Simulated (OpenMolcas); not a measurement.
# BF3 (boron trifluoride), step by step

Wanted: the energy (HF/ANO-R0), then the energy (CASSCF(2,2)/ANO-R1), then an energy scan (CASPT2(2,2)/ANO-R1), then the energy along one coordinate (SC-NEVPT2(2,2)/ANO-R1), then an energy scan (MC-PDFT[tPBE](2,2)/ANO-R1) of BF3 (boron trifluoride). 

The calculation is run with OpenMolcas 26.06.

### 1 Starting point

The species is BF3 (4 atoms), meant as a singlet with charge 0. SMILES: `FB(F)F`. Geometry: relaxed at PBE0-D4/def2-TZVP.

Bond lengths: F1–B2 1.311 Å, B2–F3 1.311 Å, B2–F4 1.311 Å. Angles: F1–B2–F3 120.0°, F1–B2–F4 120.0°, F3–B2–F4 120.0°.

### 2 A single-point energy at HF/ANO-R0 (sfX2C) (run 1)

Contents of struct.xyz:

```xyz
4

F      0.543870     0.210740     1.174280
B      0.000020     0.000000     0.000010
F     -0.265170    -1.223510    -0.389620
F     -0.278730     1.012770    -0.784660
```

Contents of step1.inp:

```
&GATEWAY
  Coord = struct.xyz
  Basis = ANO-R0
  Group = NoSym

&SEWARD

&SCF
  PrOrbitals = 0

&LOCALISATION
  Occupied
  Freeze
  Pipek-Mezey

&LOCALISATION
  FileOrb = $Project.LocOrb
  Virtual
  Pipek-Mezey
```

Run with:

```sh
$ export MOLCAS_MEM=1860
$ pymolcas step1.inp > step1.log
```

What it wrote, cut to the lines that bear on the results:

```text
--- Start Module: gateway ---
[...]
--- Stop Module: gateway /rc=_RC_ALL_IS_WELL_ ---
[...]
      Basis functions           20
[...]
       Convergence after   9 Iterations
[...]
::    Total SCF energy                               -323.0932582577
[...]
      Total spin, S                                     0.0000000000
[...]
      Total electronic charge=   32.000000
      Total            charge=   -0.000000
[...]
      Dipole Moment (debye):
      Origin of the operator (angstrom)=   -0.0000    0.0000    0.0000
                   X=  1.3019E-04               Y=  4.0945E-06               Z=  7.0876E-05           Total=  1.4829E-04
      Quadrupole Moment (debye*angstrom):
[...]
--- Start Module: localisation ---
[...]
--- Stop Module: localisation /rc=_RC_ALL_IS_WELL_ ---
--- Start Module: localisation ---
[...]
--- Stop Module: localisation /rc=_RC_ALL_IS_WELL_ ---
[...]
```

Wall time 3.9 s (1 thread of AMD EPYC 7R43 (Zen 3), shared host); peak memory 0.38 GiB.

### 3 The energy at CASSCF(2,2)/ANO-R1 (sfX2C) (run 2)

struct.xyz is that of step 2.

Contents of step2.input:

```
>>> EXPORT MOLCAS_PRINT=2

&GATEWAY
 Coord=struct.xyz
 Basis=ANO-R0
 Group=NoSym

&SEWARD

&RASSCF
 FileOrb=$CurrDir/step1.LocOrb
 Alter=2
 1 12 16
 1 17 20
 Spin=1
 Nactel=2 0 0
 Inactive=15
 Ras2=2
 OrbListing=Nothing
>>> COPY $Project.RunFile RUNFIL1
>>> COPY $Project.RasOrb INPORB

&GATEWAY
 Coord=struct.xyz
 Basis=ANO-R1
 Group=NoSym

&SEWARD
>>> COPY $Project.RunFile RUNFIL2

&EXPBAS

&RASSCF
 FileOrb=$Project.ExpOrb
 Spin=1
 Nactel=2 0 0
 Inactive=15
 Ras2=2
 OrbListing=Nothing
 OrbAppear=Compact
```

Run with:

```sh
$ export MOLCAS_MEM=1860
$ pymolcas step2.input > step2.log
```

What it wrote, cut to the lines that bear on the results:

```text
--- Start Module: gateway ---
[...]
      Basis functions           20
[...]
      Number of active orbitals                  2
[...]
      Spin quantum number                      0.0
[...]
      Active orbitals                            2
[...]
      Number of CSFs                             3
[...]
      Number of root(s) required                 1
[...]
      Convergence after  9 iterations
[...]
      printout of CI-coefficients larger than  0.05 for root  1
      energy=    -323.105488
      conf/sym  11     Coeff  Weight
             1  20   0.99696 0.99393
             3  02  -0.07789 0.00607
      Natural orbitals and occupation numbers for root  1
      sym 1:   1.987865   0.012135
      ************************************************************************************************************************
      *                                                    Final results                                                     *
[...]
::    RASSCF root number  1 Total energy:   -323.10548761
[...]
      Basis functions           56
[...]
      Convergence after 15 iterations
[...]
::    RASSCF root number  1 Total energy:   -323.58836489
[...]
      Total electronic charge=   32.000000
      Total            charge=   -0.000000
[...]
```

Wall time 11 s (1 thread of AMD EPYC 7R43 (Zen 3), shared host); peak memory 0.39 GiB.

### 4 An energy scan at CASPT2(2,2)/ANO-R1 (sfX2C, ipea shift 0.25 Eh, pt2 variant SS) (run 3)

Contents of step3.inp:

```
* BF3 CASPT2
>>> COPY $CurrDir/step2.RasOrb $Project.RasOrb
>>> ForEach K in (1, 2, 3, 4, 5, 6, 7, 8, 9)

&GATEWAY
  COORD=$CurrDir/point$K.xyz
  BASIS=ANO-R1
  GROUP=NoSym

&SEWARD

&RASSCF
  FILEORB=$Project.RasOrb
  SPIN=1
  NACTEL=2 0 0
  INACTIVE=15
  RAS2=2
  ORBLISTING=Nothing
  ORBAPPEAR=Compact

&CASPT2
  IMAGINARY=0.2
  FROZEN=4
>>> EndDo
```

Run with:

```sh
$ export MOLCAS_MEM=1860
$ pymolcas step3.inp > step3.log
```

What it wrote:

```text
--- Start Module: gateway ---

                                              &GATEWAY

                       available to each process: 1.9 GB of memory, 1 thread

++    Symmetry information:
      ---------------------

                    Character Table for C1

                             E
                    a        1  x, y, xy, Rz, z, xz, Ry, yz, Rx, I
--

++    Basis set information:
      ----------------------

      Basis set label: F.ANO-R...3S2P1D.

      Electronic valence basis set:
      ------------------
      Associated Effective Charge   9.000000 au
      Associated Actual Charge      9.000000 au
      Nuclear Model: Finite nucleus - Gaussian distribution
        Gaussian exponent, Xi/bohr**(-2):  5.35469E+08

      Shell  nPrim  nBasis  Cartesian Spherical Contaminant
         s      13       3        X
         p       8       2        X
         d       4       1                 X

      Basis set label: B.ANO-R...3S2P1D.

      Electronic valence basis set:
      ------------------
      Associated Effective Charge   5.000000 au
      Associated Actual Charge      5.000000 au
      Nuclear Model: Finite nucleus - Gaussian distribution
        Gaussian exponent, Xi/bohr**(-2):  7.11787E+08

      Shell  nPrim  nBasis  Cartesian Spherical Contaminant
         s      12       3        X
         p       7       2        X
         d       3       1                 X

      Basis set label: F.ANO-R...3S2P1D.

      Electronic valence basis set:
      ------------------
      Associated Effective Charge   9.000000 au
      Associated Actual Charge      9.000000 au
      Nuclear Model: Finite nucleus - Gaussian distribution
        Gaussian exponent, Xi/bohr**(-2):  5.35469E+08

      Shell  nPrim  nBasis  Cartesian Spherical Contaminant
         s      13       3        X
         p       8       2        X
         d       4       1                 X
--

++    Molecular structure info:
      -------------------------

                    ************************************************
                    **** Cartesian Coordinates / bohr, angstrom ****
                    ************************************************

     Center  Label                x              y              z                     x              y              z
        1      F1               0.924970       0.358407       1.997115              0.489473       0.189661       1.056828
        2      B2               0.000038       0.000000       0.000019              0.000020       0.000000       0.000010
        3      F3              -0.501099      -2.312099      -0.736275             -0.265170      -1.223510      -0.389620
        4      F4              -0.526723       1.913858      -1.482793             -0.278730       1.012770      -0.784660

                    ***************************************
                    *    InterNuclear Distances / bohr    *
                    ***************************************

               1 F1            2 B2            3 F3            4 F4
    1 F1       0.000000
    2 B2       2.229877        0.000000
    3 F3       4.078811        2.477714        0.000000
    4 F4       4.078799        2.477712        4.291463        0.000000

                    *******************************************
                    *    InterNuclear Distances / angstrom    *
                    *******************************************

               1 F1            2 B2            3 F3            4 F4
    1 F1       0.000000
    2 B2       1.180000        0.000000
    3 F3       2.158414        1.311150        0.000000
    4 F4       2.158407        1.311149        2.270944        0.000000

                    **************************************
                    *    Valence Bond Angles / degree    *
                    **************************************
                          Atom centers                 Phi
                      1 F1       2 B2       3 F3       120.00
                      1 F1       2 B2       4 F4       120.00
                      3 F3       2 B2       4 F4       120.00
--

            Nuclear Potential Energy            115.09650140 au

--- Stop Module: gateway /rc=_RC_ALL_IS_WELL_ ---

--- Start Module: seward ---

                                              &SEWARD

                       available to each process: 1.9 GB of memory, 1 thread

               SEWARD will generate:
                  Multipole Moment integrals up to order  2
                  Kinetic Energy integrals
                  Nuclear Attraction integrals (finite nuclei - Gaussian type)
                  One-Electron Hamiltonian integrals
                  Velocity integrals
                  Relativistic X2C integrals
                  Orbital angular momentum around ( -0.0287  -0.0111  -0.0620 )
                  Velocity quadrupole around ( -0.0287  -0.0111  -0.0620 )
                  Atomic mean-field integrals
                  Two-Electron Repulsion integrals

                   Integrals are discarded if absolute value <: 1.00E-14
                   Integral cutoff threshold is set to       <: 1.00E-16

            Nuclear Potential Energy            115.09650140 au

      Basis set specifications :
      Symmetry species         a
      Basis functions           56

--- Stop Module: seward /rc=_RC_ALL_IS_WELL_ ---
--- Module seward spent 4 seconds ---

--- Start Module: rasscf ---

                                              &RASSCF

                       available to each process: 1.9 GB of memory, 1 thread

      Header of the ONEINT file:
      --------------------------

      OrdInt status: non-squared

[... 88 lines left out ...]
      Convergence after 11 iterations
[... 12 lines left out ...]
      conf/sym  11     Coeff  Weight
[... 14 lines left out ...]
      RASSCF energy for state  1                   -323.56127678
[... 42 lines left out ...]
      Dipole Moment (debye):
[... 106 lines left out ...]
      Imaginary shift                            0.20
[... 51 lines left out ...]
      Total energy:            -324.1961271597
[... 255 lines left out ...]
                                         RASSCF iterations: Energy and convergence statistics
[... 21 lines left out ...]
      energy=    -323.588360
[... 11 lines left out ...]
++    Final optimization conditions:
[... 17 lines left out ...]
      Von Neumann Entropy (Root   1) =  0.05174
[... 92 lines left out ...]
 ###    WARNING: User changed nr of frozen orbitals.                         ###
[... 89 lines left out ...]
      Reference energy:        -323.5883600751
[... 191 lines left out ...]
      Nuclear repulsion energy =  107.65326483
[... 89 lines left out ...]
      printout of CI-coefficients larger than  0.05 for root  1
[... 9 lines left out ...]
      *                                                    Final results                                                     *
[... 19 lines left out ...]
::    RASSCF root number  1 Total energy:   -323.57934676
[... 81 lines left out ...]
      Spin density orbitals for root   1 are written to the SPDORB.1 file
[... 99 lines left out ...]
  FINAL CASPT2 RESULT:
[... 30 lines left out ...]
::    CASPT2 Root  1     Total energy:   -324.21265120
[... 252 lines left out ...]
      Note: transformation to natural orbitals
[... 8 lines left out ...]
      Natural orbitals and occupation numbers for root  1
[... 20 lines left out ...]
      Final state energy(ies):
[... 82 lines left out ...]
      Natural orbitals for root   1 are written to the RASORB.1 file
[... 72 lines left out ...]
 Compute H0 matrices for state    1
[... 34 lines left out ...]
      Reference weight:           0.87972
[... 266 lines left out ...]
      Convergence after 15 iterations
[... 12 lines left out ...]
      conf/sym  11     Coeff  Weight
[... 14 lines left out ...]
      RASSCF energy for state  1                   -323.47882734
[... 42 lines left out ...]
      Dipole Moment (debye):
[... 105 lines left out ...]
      Imaginary shift                            0.20
[... 50 lines left out ...]
      Total energy:            -324.0986986628
[... 258 lines left out ...]
                                         RASSCF iterations: Energy and convergence statistics
[... 21 lines left out ...]
      energy=    -323.420147
[... 11 lines left out ...]
++    Final optimization conditions:
[... 17 lines left out ...]
      Von Neumann Entropy (Root   1) =  0.46610
[... 92 lines left out ...]
 ###    WARNING: User changed nr of frozen orbitals.                         ###
[... 87 lines left out ...]
      Reference energy:        -323.4201470004
[... 193 lines left out ...]
      Nuclear repulsion energy =   88.99474486
[... 89 lines left out ...]
      printout of CI-coefficients larger than  0.05 for root  1
[... 9 lines left out ...]
      *                                                    Final results                                                     *
[... 19 lines left out ...]
::    RASSCF root number  1 Total energy:   -323.38240217
[... 81 lines left out ...]
      Spin density orbitals for root   1 are written to the SPDORB.1 file
[... 96 lines left out ...]
  FINAL CASPT2 RESULT:
[... 32 lines left out ...]
::    CASPT2 Root  1     Total energy:   -323.97804386
[... 251 lines left out ...]
      Note: transformation to natural orbitals
[... 8 lines left out ...]
      Natural orbitals and occupation numbers for root  1
[... 20 lines left out ...]
      Final state energy(ies):
[... 83 lines left out ...]
      Natural orbitals for root   1 are written to the RASORB.1 file
[... 72 lines left out ...]
 Compute H0 matrices for state    1
[... 31 lines left out ...]
      Reference weight:           0.88664
[... 268 lines left out ...]
      Convergence after  7 iterations
[... 12 lines left out ...]
      conf/sym  11     Coeff  Weight
[... 14 lines left out ...]
      RASSCF energy for state  1                   -323.36205257
[... 42 lines left out ...]
      Dipole Moment (debye):
[... 14 lines left out ...]
++    LoProp analysis:
      ----------------

++    Static properties:
      ------------------

      LoProp Charges per center

                   F1       B2       F3       F4
      Nuclear      9.0000   5.0000   9.0000   9.0000
      Electronic  -9.0010  -4.5019  -9.2486  -9.2486

      Total       -0.0010   0.4981  -0.2486  -0.2486
--

      Natural Bond Order analysis for root number:  1

++    Natural Bond Order analysis
      ---------------------------
      Based on LoProp computed density
      -------------------------------------------------------------------------------------
      Atom A       Atom B       Bond Order
      -------------------------------------------------------------------------------------
      NBO located      1.000 non-bonded electrons on atom F1
      NBO located      1.001 non-bonded electrons on atom F1
      NBO located      0.992 non-bonded electrons on atom B2
      NBO located      1.000 non-bonded electrons on atom F3
      NBO located      0.985 non-bonded electrons on atom F3
      NBO located      1.000 non-bonded electrons on atom F4
      NBO located      0.994 non-bonded electrons on atom F4
      The remaining    9.979 electrons are to be considered as diffuse
--

--

      Average orbitals are written to the RASORB file
      Natural orbitals for root   1 are written to the RASORB.1 file
      Spin density orbitals for root   1 are written to the SPDORB.1 file

--- Stop Module: rasscf /rc=_RC_ALL_IS_WELL_ ---
--- Module rasscf spent 2 seconds ---

--- Start Module: caspt2 ---

                                              &CASPT2

                       available to each process: 1.9 GB of memory, 1 thread

 ###############################################################################
 ###    WARNING: User changed nr of frozen orbitals.                         ###
 ###############################################################################

++    Wave function specifications:
      -----------------------------

      Number of closed shell electrons          22
      Number of electrons in active shells       2
      Max number of holes in RAS1 space          0
      Max number of electrons in RAS3 space      0
      Number of inactive orbitals               11
      Number of active orbitals                  2
      Number of secondary orbitals              39
      Spin quantum number                      0.0
      State symmetry                             1
      Number of CSFs                             3
      Number of CASSCF root(s) available         1
      CASPT2 state passed to geometry opt.       1
      A file JOBMIX will be created
      This is a CASSCF or RASSCF reference function
--

++    Orbital specifications:
      -----------------------

      Symmetry species                           1
                                                 a
      Frozen orbitals                            4
      Inactive orbitals                         11
      Active orbitals                            2
      Secondary orbitals                        39
      Deleted orbitals                           0
      Number of basis functions                 56
--

++    CASPT2 specifications:
      ----------------------

      Type of calculation                        SS-CASPT2
      Fock operator                              state-specific
      IPEA shift                                 0.25
      Real shift                                 0.00
      Imaginary shift                            0.20
      The input orbitals will be transformed to quasi-canonical
--

--------------------------------------------------------------------------------
 Estimated memory requirements:
  POLY3 :                   250070
  RHS:                      306888
  SIGMA :                   352960
  PRPCTL:                        0
 Available workspace:    232488862

++ CASPT2 computation for group   1

********************************************************************************
 Multi-State initialization phase begins for group   1
--------------------------------------------------------------------------------
********************************************************************************
 Compute H0 matrices for state    1
--------------------------------------------------------------------------------
--------------------------------------------------------------------------------
 H0 matrices have been computed.

********************************************************************************
  CASPT2 EQUATION SOLUTION
--------------------------------------------------------------------------------

  Total nr of CASPT2 parameters:
   Before reduction:      142301
   After  reduction:      137797

 Variance of |WF0>:       3.1657358375

 The contributions to the second order correlation energy in atomic units.
-----------------------------------------------------------------------------------------------------------------------------
  IT.      VJTU        VJTI        ATVX        AIVX        VJAI        BVAT        BJAT        BJAI        TOTAL       RNORM
-----------------------------------------------------------------------------------------------------------------------------
   1     0.000000   -0.000016    0.000000   -0.010287   -0.024106   -0.000028   -0.054005   -0.495216   -0.583657    0.000992
   2     0.000000   -0.000016    0.000000   -0.010309   -0.024113   -0.000028   -0.054047   -0.495222   -0.583734    0.000090
   3     0.000000   -0.000016    0.000000   -0.010310   -0.024114   -0.000028   -0.054048   -0.495221   -0.583737    0.000011
-----------------------------------------------------------------------------------------------------------------------------

  FINAL CASPT2 RESULT:

      Reference energy:        -323.3620525711
      E2 (Non-variational):      -0.5837357549
      Shift correction:          -0.0013361307
      E2 (Variational):          -0.5850718857
      Total energy:            -323.9471244567
      Residual norm:              0.0000006830
      Reference weight:           0.88754

      Contributions to the CASPT2 correlation energy
      Active & Virtual Only:         -0.0000276543
      One Inactive Excited:          -0.0643571173
      Two Inactive Excited:          -0.5193509833

++ Denominators, etc.
--------------------------------------------------------------------------------------------------------------
 Report on small energy denominators, large coefficients, and large energy contributions.
CASE  SYMM ACTIVE-MIX  NON-ACTIVE INDICES          DENOMINATOR     RHS VALUE       COEFFICIENT     CONTRIBUTION
AIVX     1  Mu1.0003  In1.007 Se1.042               4.79905263      0.19308108     -0.04001260     -0.00772568
VJAIP    1  Mu1.0001  Se1.043 In1.012 In1.007       5.10863066     -0.13887352      0.02703502     -0.00375445
VJAIP    1  Mu1.0001  Se1.044 In1.013 In1.007       5.10945338     -0.13879419      0.02701521     -0.00374955
[... 10 lines of this table left out ...]
BJAIM    1  Se1.045 In1.012 Se1.045 In1.013         7.54266637     -0.27005926      0.03577906     -0.00966247
--

   (Skipping property calculation,
    use PROP keyword to activate)
--

  Total CASPT2 energies:
::    CASPT2 Root  1     Total energy:   -323.94712446

  A NEW JOBIPH FILE NAMED 'JOBMIX' IS PREPARED.
********************************************************************************
--- Stop Module: caspt2 /rc=_RC_ALL_IS_WELL_ ---

>>> END FOREACH

.##################.
.# Happy landing! #.
.##################.

    Timing: Wall=72.98 User=59.53 System=11.58
```

Run time: 74 s. Hardware: 1 thread of AMD EPYC 7R43 (Zen 3), shared host; peak memory 0.39 GiB.

The scan, from its lowest point:

```
B2–F1 (Å)  energy (kJ/mol)
    1.180             71.2
    1.311              0.0
    1.442             27.8
    1.639            144.9
    1.901            327.0
    2.229            512.4
    2.622            643.8
    3.147            707.5
    3.933            724.9
```

(Part 1 of 3 ends here.)
